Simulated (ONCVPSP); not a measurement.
# Pseudopotential generation for Lu: ONCV, LDA (Perdew-Wang 92)

Task: generate the file, and judge it by its errors in other configurations, its logarithmic derivatives, its ghosts and its cutoff.

The numbers are computed with ONCVPSP 4.0.1.1 (patched build) (LDA (Perdew-Wang 92), scalar-relativistic, spin-unpolarised reference atom).

## (1) Settings

Typed settings, in words:

```
element                 : lutetium (Lu, Z = 71)
type                    : optimised norm-conserving Vanderbilt (ONCV)
frozen core             : [Kr] 4d10
valence charge          : 25
reference configuration : 4f14 5s2 5p6 5d1 6s2
partial waves           : 5s+6s: rc 2.15 bohr, ncon 4, nbas 7, qcut 6.3 1/bohr, 2 projectors; 5p: rc 1.75 bohr, ncon 4, nbas 9, qcut 6.2 1/bohr, 2 projectors, debl 3.9 Ha; 5d: rc 2.50 bohr, ncon 3, nbas 8, qcut 6.3 1/bohr, 2 projectors, debl 2.8 Ha; 4f: rc 0.75 bohr, ncon 5, nbas 9, qcut 21.2 1/bohr, local
local potential         : the f channel
core correction         : Teter function, fcfact 4, rcfact 1.6
```

The outer shells as boxes (Hund's rule for the drawing; the calculation is spin-unpolarised):

```
[Kr] core
4d [↑↓][↑↓][↑↓][↑↓][↑↓]
4f [↑↓][↑↓][↑↓][↑↓][↑↓][↑↓][↑↓]
5s [↑↓]
5p [↑↓][↑↓][↑↓]
5d [↑ ][  ][  ][  ][  ]
6s [↑↓]
```

## (2) Generation

The input, Lu.dat:

```
# ATOM AND REFERENCE CONFIGURATION
# atsym  z   nc   nv     iexc    psfile
  Lu 71.00    9    5  -001012      upf
#
#   n    l    f
    1    0    2.00
    2    0    2.00
    2    1    6.00
    3    0    2.00
    3    1    6.00
    3    2   10.00
    4    0    2.00
    4    1    6.00
    4    2   10.00
    4    3   14.00
    5    0    2.00
    5    1    6.00
    5    2    1.00
    6    0    2.00
#
# PSEUDOPOTENTIAL AND OPTIMIZATION
# lmax
    3
#
#   l,   rc,      ep,       ncon, nbas, qcut
    0    2.15    0.00    4    7    6.30
    1    1.75    0.00    4    9    6.20
    2    2.50    0.00    3    8    6.30
    3    0.75    0.00    5    9   21.20
#
# LOCAL POTENTIAL
# lloc, lpopt,  rc(5),   dvloc0
    3    5    0.75    0.00
#
# VANDERBILT-KLEINMAN-BYLANDER PROJECTORs
# l, nproj, debl
    0    2    1.40
    1    2    3.90
    2    2    2.80
    3    0    2.30
#
# MODEL CORE CHARGE
# icmod, fcfact, rcfact
    3    4.00    1.60
#
# LOG DERIVATIVE ANALYSIS
# epsh1, epsh2, depsh
   -4.00    5.00    0.02
#
# OUTPUT GRID
# rlmax, drl
    6.00    0.01
#
# TEST CONFIGURATIONS
# ncnf
    4
# nvcnf
#   n    l    f
    5
    4    3   14.00
    5    0    2.00
    5    1    6.00
    5    2    1.00
    6    0    1.00
#
    5
    4    3   14.00
    5    0    2.00
    5    1    6.00
    5    2    1.00
    6    0    0.00
#
    5
    4    3   14.00
    5    0    2.00
    5    1    6.00
    5    2    0.00
    6    0    0.00
#
    5
    4    3   14.00
    5    0    1.00
    5    1    6.00
    5    2    1.00
    6    0    2.00
#
```

Started as:

```console
$ oncvpsp.x < Lu.dat > Lu.out
```

Output in Lu.out (without the consistency checks and plot data):

```text
ONCVPSP  (Optimized Norm-Conservinng Vanderbilt PSeudopotential)
scalar-relativistic version 4.0.1.1, modified

#   n    l    f        energy (Ha)
    1    0    2.00    -2.3222440E+03
    2    0    2.00    -3.9534229E+02
    2    1    6.00    -3.4792501E+02
    3    0    2.00    -8.9572472E+01
    3    1    6.00    -7.5345648E+01
    3    2   10.00    -5.8237696E+01
    4    0    2.00    -1.7807211E+01
    4    1    6.00    -1.3136714E+01
    4    2   10.00    -7.0452160E+00
    4    3   14.00    -3.6053176E-01
    5    0    2.00    -2.2489255E+00
    5    1    6.00    -1.1681500E+00
    5    2    1.00    -7.0436066E-02
    6    0    2.00    -1.7645374E-01

Reference configufation results
  iterations    35
  all-electron total energy (Ha)   -1.45545224D+04

Begin loop to  construct optimized pseudo wave functions
and semi-local pseudopoentials for all angular momenta

Calculating optimized projector #   1

 for l=   0

    Fraction of norm inside rc  0.980862
    Optimizing pswf for qcut=   6.30 a_B^-1,  ecut=  19.84 Ha
    Residual kinetic energy error=  1.97D-07 Ha

    Energy error per electron        Cutoff
         Ha          eV             Ha
         0.01000     0.27211        4.41
         0.00100     0.02721       11.29
         0.00010     0.00272       14.29
         0.00001     0.00027       16.45

Calculating optimized projector #   2

 for l=   0

    Fraction of norm inside rc  0.098293
    Optimizing pswf for qcut=   6.30 a_B^-1,  ecut=  19.84 Ha
    Residual kinetic energy error=  8.03D-07 Ha

    Energy error per electron        Cutoff
         Ha          eV             Ha
         0.01000     0.27211        3.52
         0.00100     0.02721       10.96
         0.00010     0.00272       14.68
         0.00001     0.00027       17.27

   Wellstate for l =  1  n =  7
     eigenvalue =   2.7319
     asymptotic potential =   3.2318
     half-point radius =  3.0355

Calculating optimized projector #   1

 for l=   1

    Fraction of norm inside rc  0.789073
    Optimizing pswf for qcut=   6.19 a_B^-1,  ecut=  19.16 Ha
    Residual kinetic energy error=  6.32D-05 Ha

    Energy error per electron        Cutoff
         Ha          eV             Ha
         0.01000     0.27211        6.82
         0.00100     0.02721       12.57
         0.00010     0.00272       18.06
         0.00001     0.00027       78.37

Calculating optimized projector #   2

 for l=   1

    Fraction of norm inside rc  0.114891
    Optimizing pswf for qcut=   6.19 a_B^-1,  ecut=  19.16 Ha
    Residual kinetic energy error=  4.02D-04 Ha

    Energy error per electron        Cutoff
         Ha          eV             Ha
         0.01000     0.27211        8.22
         0.00100     0.02721       16.30
         0.00010     0.00272       44.44
         0.00001     0.00027      106.99

   Wellstate for l =  2  n =  8
     eigenvalue =   2.7296
     asymptotic potential =   3.2296
     half-point radius =  4.7899

Calculating optimized projector #   1

 for l=   2

    Fraction of norm inside rc  0.492958
    Optimizing pswf for qcut=   6.29 a_B^-1,  ecut=  19.80 Ha
    Residual kinetic energy error=  8.57D-09 Ha

    Energy error per electron        Cutoff
         Ha          eV             Ha
         0.01000     0.27211        7.46
         0.00100     0.02721       10.49
         0.00010     0.00272       13.04
         0.00001     0.00027       15.15

Calculating optimized projector #   2

 for l=   2

    Fraction of norm inside rc  0.174560
    Optimizing pswf for qcut=   6.29 a_B^-1,  ecut=  19.80 Ha
    Residual kinetic energy error=  2.14D-07 Ha

    Energy error per electron        Cutoff
         Ha          eV             Ha
         0.01000     0.27211       10.19
         0.00100     0.02721       12.95
         0.00010     0.00272       15.12
         0.00001     0.00027       16.95

Calculating optimized projector #   1

 for l=   3

    Fraction of norm inside rc  0.639605
    Optimizing pswf for qcut=  21.22 a_B^-1,  ecut= 225.15 Ha
    Residual kinetic energy error=  6.26D-04 Ha

    Energy error per electron        Cutoff
         Ha          eV             Ha
         0.01000     0.27211      192.88
         0.00100     0.02721      218.67
         0.00010     0.00272      524.57
         0.00001     0.00027      622.40

Construct Vanderbilt / Kleinmman-Bylander projectors

B matrix Hermiticity error, ll=   0
   1   2    2.1375E-04

  Orthonormal projector coefficients  4.5012E+01  1.5558E+00

B matrix Hermiticity error, ll=   1
   1   2   -5.3162E-04

  Orthonormal projector coefficients  3.0947E+01  1.5099E+00

B matrix Hermiticity error, ll=   2
   1   2    1.1906E-04

  Orthonormal projector coefficients  1.8658E+01  1.1881E+00

Model core correction analysis
  based on d2Exc/dn_idn_j

d2excae - all-electron derivatives

   -2.077374D-02   -1.162492D-02   -8.661729D-03   -2.472026D-03
   -1.061760D-03
   -1.162479D-02   -2.427625D-02   -2.149248D-02   -7.070892D-03
   -1.794307D-03
   -8.661615D-03   -2.149245D-02   -2.197969D-02   -1.034716D-02
   -3.427832D-03
   -2.471969D-03   -7.070886D-03   -1.034705D-02   -1.649625D-02
   -1.673060D-02
   -1.061695D-03   -1.794262D-03   -3.427517D-03   -1.672647D-02
   -2.371730D-02

d2excps - pseudofunction derivatives with no core correction

   -4.116358D-02   -2.049711D-02   -1.178426D-02   -2.680442D-03
   -1.677403D-03
   -2.049716D-02   -2.365101D-02   -2.092076D-02   -6.913168D-03
   -1.853498D-03
   -1.178420D-02   -2.092065D-02   -2.279599D-02   -1.067441D-02
   -3.420786D-03
   -2.680391D-03   -6.913137D-03   -1.067431D-02   -1.666340D-02
   -1.673751D-02
   -1.677353D-03   -1.853458D-03   -3.420471D-03   -1.673338D-02
   -2.372404D-02

rms 2nd derivative error    4.880720E-03

rmatch, rhocmatch    0.7188   34.4848

Teter function model core charge with specified parameters

d2excps - pseudofunction derivatives with core correction

   -2.750835D-02   -1.396605D-02   -8.587269D-03   -2.261281D-03
   -1.232088D-03
   -1.396604D-02   -1.763040D-02   -1.693272D-02   -6.206687D-03
   -1.518200D-03
   -8.587192D-03   -1.693258D-02   -1.962980D-02   -1.003929D-02
   -3.234536D-03
   -2.261223D-03   -6.206622D-03   -1.003915D-02   -1.651254D-02
   -1.670883D-02
   -1.232024D-03   -1.518142D-03   -3.234216D-03   -1.670470D-02
   -2.370059D-02

rms 2nd derivative error    2.446715E-03

Pseudoatom total energy -277.379406

Diagnostic tests using Vanderbilt-Kleinman-Bylander pseudopotentials
  1 or more projectors used as specified by nproj input data

   l    rcore       rmatch      e in        delta e   norm test  slope test

   0   2.1609610   2.2265725  -2.2489255   0.0000000   1.0001101   1.0000947
   0   2.1609610   2.2265725  -0.1764537   0.0000012   1.0000108   1.0000043

   1   1.7527405   1.8059575  -1.1681500  -0.0000040   1.0001081   1.0001206
   1   1.7527405   1.8059575   2.7318500   0.0000826   1.0003288   1.0003288

   2   2.5095535   2.5857490  -0.0704361  -0.0000002   1.0000197   1.0000122
   2   2.5095535   2.5857490   2.7295639   0.0000268   1.0001463   1.0001463

   3   0.7540538   0.7769485  -0.3605318   0.0001698   1.0000320   0.9998773

 Testing for bound ghosts
   n   l    E NL Schr. Eq   E Basis Diag.   E Cutoff

       0                      -39.961676     40.96  WARNING - GHOST(-)
   1   0       -2.248925       -2.242591     40.96
       0                       -0.751480     40.96  WARNING - GHOST(-)
   2   0       -0.176453       -0.156445     40.96

       1                      -22.687005    128.79  WARNING - GHOST(-)
   2   1       -1.168154       -1.167348    128.79

       2                       -5.624749     54.60  WARNING - GHOST(-)
   3   2       -0.070436       -0.065816     54.60

 Testing for highly-localized positive-energy ghosts
       l    <radius>/rc     E Basis Diag.   E Cutoff

Test configuration 0

   n   l     f        eae           eps        diff
   1   0  2.0000-2322.24401022
   2   0  2.0000 -395.34228848
   2   1  6.0000 -347.92501309
   3   0  2.0000  -89.57247164
   3   1  6.0000  -75.34564769
   3   2 10.0000  -58.23769575
   4   0  2.0000  -17.80721084
   4   1  6.0000  -13.13671423
   4   2 10.0000   -7.04521596
   4   3 14.0000   -0.36053176   -0.36036191    1.70D-04
   5   0  2.0000   -2.24892546   -2.24892543    2.77D-08
   5   1  6.0000   -1.16815000   -1.16815404   -4.04D-06
   5   2  1.0000   -0.07043607   -0.07043629   -2.20D-07
   6   0  2.0000   -0.17645374   -0.17645252    1.23D-06

    Total energies and differences
      AE_ref= -1.45545224D+04  AE_tst= -1.45545224D+04  dif=  0.00D+00
      PS_ref= -2.77379406D+02  PS_tst= -2.77379406D+02  dif= -9.09D-13
      PSP excitation error=  9.09D-13

Test configuration 1

   n   l     f        eae           eps        diff
   1   0  2.0000-2322.49614261
   2   0  2.0000 -395.59307610
   2   1  6.0000 -348.17588186
   3   0  2.0000  -89.82281285
   3   1  6.0000  -75.59599748
   3   2 10.0000  -58.48803200
   4   0  2.0000  -18.05772098
   4   1  6.0000  -13.38727143
   4   2 10.0000   -7.29579074
   4   3 14.0000   -0.61103807   -0.61189029   -8.52D-04
   5   0  2.0000   -2.49978244   -2.49991557   -1.33D-04
   5   1  6.0000   -1.41861509   -1.41849579    1.19D-04
   5   2  1.0000   -0.29946082   -0.29937505    8.58D-05
   6   0  1.0000   -0.38539707   -0.38541732   -2.03D-05

    Total energies and differences
      AE_ref= -1.45545224D+04  AE_tst= -1.45542440D+04  dif=  2.78D-01
      PS_ref= -2.77379406D+02  PS_tst= -2.77100942D+02  dif=  2.78D-01
      PSP excitation error= -8.18D-05

Test configuration 2

   n   l     f        eae           eps        diff
   1   0  2.0000-2322.79349022
   2   0  2.0000 -395.88840786
   2   1  6.0000 -348.47135001
   3   0  2.0000  -90.11703373
   3   1  6.0000  -75.89023649
   3   2 10.0000  -58.78231465
   4   0  2.0000  -18.35232717
   4   1  6.0000  -13.68200396
   4   2 10.0000   -7.59062942
   4   3 14.0000   -0.90571915   -0.90783828   -2.12D-03
   5   0  2.0000   -2.79517797   -2.79531796   -1.40D-04
   5   1  6.0000   -1.71226455   -1.71193783    3.27D-04
   5   2  1.0000   -0.56362515   -0.56337513    2.50D-04

    Total energies and differences
      AE_ref= -1.45545224D+04  AE_tst= -1.45537455D+04  dif=  7.77D-01
      PS_ref= -2.77379406D+02  PS_tst= -2.76602229D+02  dif=  7.77D-01
      PSP excitation error= -2.63D-04

Test configuration 3

psatom: WARNING lschvkbb convergence error n,l,iter=   3   2   3
ea(ii),et,emin,emax -7.043629E-02 -7.747991E-02 -7.747991E-02 -7.747991E-02
run_config: WARNING for fully non-local PS atom, stg. 1
 WARNING no output for configuration 4

Test configuration 4

   n   l     f        eae           eps        diff
   1   0  2.0000-2322.76553011
   2   0  2.0000 -395.84534722
   2   1  6.0000 -348.42961040
   3   0  2.0000  -90.06002229
   3   1  6.0000  -75.83346290
   3   2 10.0000  -58.72659998
   4   0  2.0000  -18.30162817
   4   1  6.0000  -13.63285789
   4   2 10.0000   -7.54250892
   4   3 14.0000   -0.84945409   -0.86829021   -1.88D-02
   5   0  1.0000   -2.71630036   -2.72579220   -9.49D-03
   5   1  6.0000   -1.60855237   -1.61177255   -3.22D-03
   5   2  1.0000   -0.40516789   -0.40421322    9.55D-04
   6   0  2.0000   -0.43818494   -0.43835964   -1.75D-04

    Total energies and differences
      AE_ref= -1.45545224D+04  AE_tst= -1.45520499D+04  dif=  2.47D+00
      PS_ref= -2.77379406D+02  PS_tst= -2.74900721D+02  dif=  2.48D+00
      PSP excitation error= -6.16D-03
```

Wall time 4 s (1 thread of Intel Xeon 6975P-C, shared host).

All-electron and pseudo partial waves u(r) = r·R(r), from the program's wave files:

```
r (bohr)    5d AE   5d PS
   0.125   0.1540  0.0013
   0.250  -0.0562  0.0103
   0.375  -0.2268  0.0339
   0.500  -0.2017  0.0751
   0.625  -0.0730  0.1332
   0.750   0.0804  0.2042
   0.875   0.2214  0.2821
   1.000   0.3376  0.3600
   1.125   0.4273  0.4316
   1.250   0.4935  0.4922
   1.375   0.5401  0.5392
   1.500   0.5710  0.5721
   1.625   0.5897  0.5922
   1.750   0.5989  0.6018
   1.875   0.6010  0.6033
   2.000   0.5976  0.5991
   2.125   0.5902  0.5910
   2.250   0.5799  0.5801
   2.375   0.5675  0.5675
   2.500   0.5535  0.5535
   2.625   0.5386  0.5386
   2.750   0.5229  0.5229
   2.875   0.5069  0.5069
   3.000   0.4906  0.4906
   3.125   0.4743  0.4743
   3.250   0.4580  0.4580
```

Densities times 4π (e/bohr³); a dash where the program caps the true core:

```
r (bohr)  pseudo valence  true core  model core
   0.125           7.469          –       132.9
   0.375             148      301.8       98.22
   0.625           50.82      74.63       52.67
   0.875            19.7      8.713       19.58
   1.125           9.515     0.9116       4.581
   1.375            4.84    0.09818      0.5303
   1.625           2.338    0.01107    0.009997
   1.875           1.115   0.001295    0.002746
   2.125          0.5711  0.0001568   0.0007341
   2.375          0.3277  1.949e-05   4.713e-05
   2.625           0.211  2.445e-06   9.223e-05
   2.875           0.148  3.275e-07   5.494e-08
   3.125          0.1091          0   1.367e-05
```

## (3) The configuration tests of the same run

1 test gave no usable energy difference (4f14 5s2 5p6 5d0 6s0).

The tests as a table, with energies relative to 4f14 5s2 5p6 5d1 6s2.

| valence configuration | charge | ΔE all-electron (eV) | error AE − PS (meV) |
| --- | --- | --- | --- |
| 4f14 5s2 5p6 5d1 6s1 | +1 | 7.575 | -2.2 |
| 4f14 5s2 5p6 5d1 6s0 | +2 | 21.141 | -7.2 |
| 4f14 5s1 5p6 5d1 6s2 | +1 | 67.281 | -168 |

## (4) Scattering by logarithmic derivatives

Taken from the files of the generation run. The phase is arctan(r·R′/R) of the radial function R, unwrapped, with energies in Ha. A pole is an energy at which the radial function vanishes at the test radius. The pseudo phase is shifted by a multiple of π to meet the all-electron one at the reference energy. Levels narrower than the energy grid can be missing from the poles. The last column is the largest difference on the grid between −0.5 and +0.5 Ha.

```tsv
channel	radius (bohr)	reference (Ha)	poles AE	poles PS	window around the reference with phases within 0.05 rad (Ha)	largest difference near zero (rad)
s	2.19	-0.18	-2.13, 3.12	-2.13, -0.76, 3.17	above -0.7	0.003
p	1.77	-1.17	-0.19	-0.19	the whole range	0.000
d	2.54	-0.07	0.48, 4.09	0.48, 4.09	the whole range	0.000
f	0.76	-0.36	3.71	4.03	the whole range	0.001
```

Phases (rad) along the scan:

```
E (Ha)    s AE    s PS    d AE    d PS
 -3.98   1.334   4.475   1.406   1.406
 -3.50   1.297   4.438   1.393   1.393
 -3.02   1.222   4.363   1.375   1.375
 -2.54   0.798   3.939   1.352   1.353
 -2.06  -1.629   1.512   1.320   1.320
 -1.58  -1.812   1.329   1.267   1.267
 -1.10  -1.935   1.205   1.165   1.165
 -0.62  -2.125  -2.123   0.850   0.850
 -0.14  -2.581  -2.581  -0.793  -0.793
  0.34  -3.591  -3.588  -1.497  -1.497
  0.82  -4.217  -4.214  -1.715  -1.715
  1.30  -4.449  -4.446  -1.989  -1.989
  1.78  -4.562  -4.559  -3.155  -3.154
  2.26  -4.631  -4.627  -4.291  -4.291
  2.74  -4.680  -4.676  -4.523  -4.523
  3.22  -4.721  -4.716  -4.618  -4.618
  3.70  -4.759  -4.753  -4.676  -4.676
  4.18  -4.800  -4.791  -4.721  -4.721
  4.66  -4.851  -4.837  -4.765  -4.764
```

## (5) Convergence and ghost test

Read off the output, the cutoffs (Ha) at which the residual kinetic energy of the hardest occupied pseudo-wave falls to 1 and 0.1 mHa per electron: 219 Ha and 525 Ha.

The program's own ghost test: GHOST(-) flagged for s at -1087.4 eV, s at -20.4 eV, p at -617.3 eV, d at -153.1 eV; no localised positive-energy state flagged.

Cutoff (Ha) at which the first wave of each channel reaches a given error (Ha per electron):

```
  error     s     p     d      f
1.0e-02   4.4   6.8   7.5  192.9
3.2e-03   9.2   7.9   9.0  205.8
1.0e-03  11.3  12.6  10.5  218.7
3.2e-04  13.0  15.7  11.8  286.0
1.0e-04  14.3  18.1  13.0  524.6
3.2e-05  15.5  33.4  14.1  581.2
1.0e-05  16.5  78.4  15.2  622.4
```

## (6) Outcome

| quantity | value |
| --- | --- |
| cutoffs for 1 and 0.1 mHa per electron, occupied waves | 219 Ha and 525 Ha |
| bound ghosts | s at -1087.41 eV, s at -20.45 eV, p at -617.34 eV, d at -153.06 eV |
| GHOST(+) flags | none at low energy |
| largest test error (AE − PS) | -168 meV, for 4f14 5s1 5p6 5d1 6s2 (1 test unsolved) |
| largest phase difference near zero energy, channels read | 0.003 rad |
| rms error of d²Exc/dn², without and with the model core | 4.88 and 2.45 mHa |

In words: A bound ghost (s, p, d) makes it unfit for use: electrons can fall into a state that the atom doesn't have. The worst unpolarised test, 4f14 5s1 5p6 5d1 6s2, is off by 168 meV on 67.3 eV; by total energies transferability rates as fair for so large an energy. That test lies far up in energy; among those under 40 eV, nearer to bonding, the largest error is 7.2 meV. Of the tests 1 gave no usable energy difference, which is a warning in itself. The potential is very hard: the looser tolerance needs 219 Ha. At the looser tolerance the 4f wave is the slowest; 5p needs 13 Ha. Near zero energy the phases of the channels with partial waves agree within 0.003 rad. The pseudo curves have a pole with no partner nearby in the atom's: s at -0.76 Ha. All of this concerns the isolated atom, not yet a solid.
